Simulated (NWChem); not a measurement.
# C5H8; SMILES C=C=C(C)C

```xyz
13

C      0.0000     0.0000    -2.2419
C      0.0000     0.0000    -0.9326
C      0.0000     0.0000     0.3821
C      0.0000     1.2823     1.1705
C      0.0000    -1.2823     1.1705
H      0.9346     0.0000    -2.8149
H     -0.9346     0.0000    -2.8149
H      0.0000     2.1653     0.5179
H      0.8862     1.3342     1.8257
H     -0.8862     1.3342     1.8257
H      0.8862    -1.3342     1.8257
H      0.0000    -2.1653     0.5179
H     -0.8862    -1.3342     1.8257
```
Atoms are numbered in this order, from 1.

All runs: NWChem. Pople sets run with spherical d functions. Geometry: optimised at PBE0/def2-SVP. B3LYP is NWChem's, with the RPA form of VWN correlation. Total energies compare along this basis series because the functional is fixed.

| level | basis functions | energy (Ha) | highest occupied level (eV) | orbital gap (eV) | dipole (D) |
|---|---|---|---|---|---|
| B3LYP/STO-3G | 33 | -192.9127 | -4.89 | 8.32 | 0.52 |
| B3LYP/3-21G | 61 | -194.2293 | -6.42 | 7.34 | 0.58 |
| B3LYP/6-31G* | 86 | -195.2900 | -6.38 | 7.24 | 0.58 |
| B3LYP/def2-SVP | 110 | -195.1528 | ___ | ___ | 0.63 |
| B3LYP/def2-SVPD | 164 | -195.1642 | -6.69 | 6.94 | 0.61 |
| B3LYP/def2-TZVP | 203 | -195.3717 | -6.66 | 6.95 | 0.63 |

Problem. What belongs in the gaps?

Solution. 
- B3LYP/def2-SVP, highest occupied level (eV): -6.56
- B3LYP/def2-SVP, orbital gap (eV): 7.13
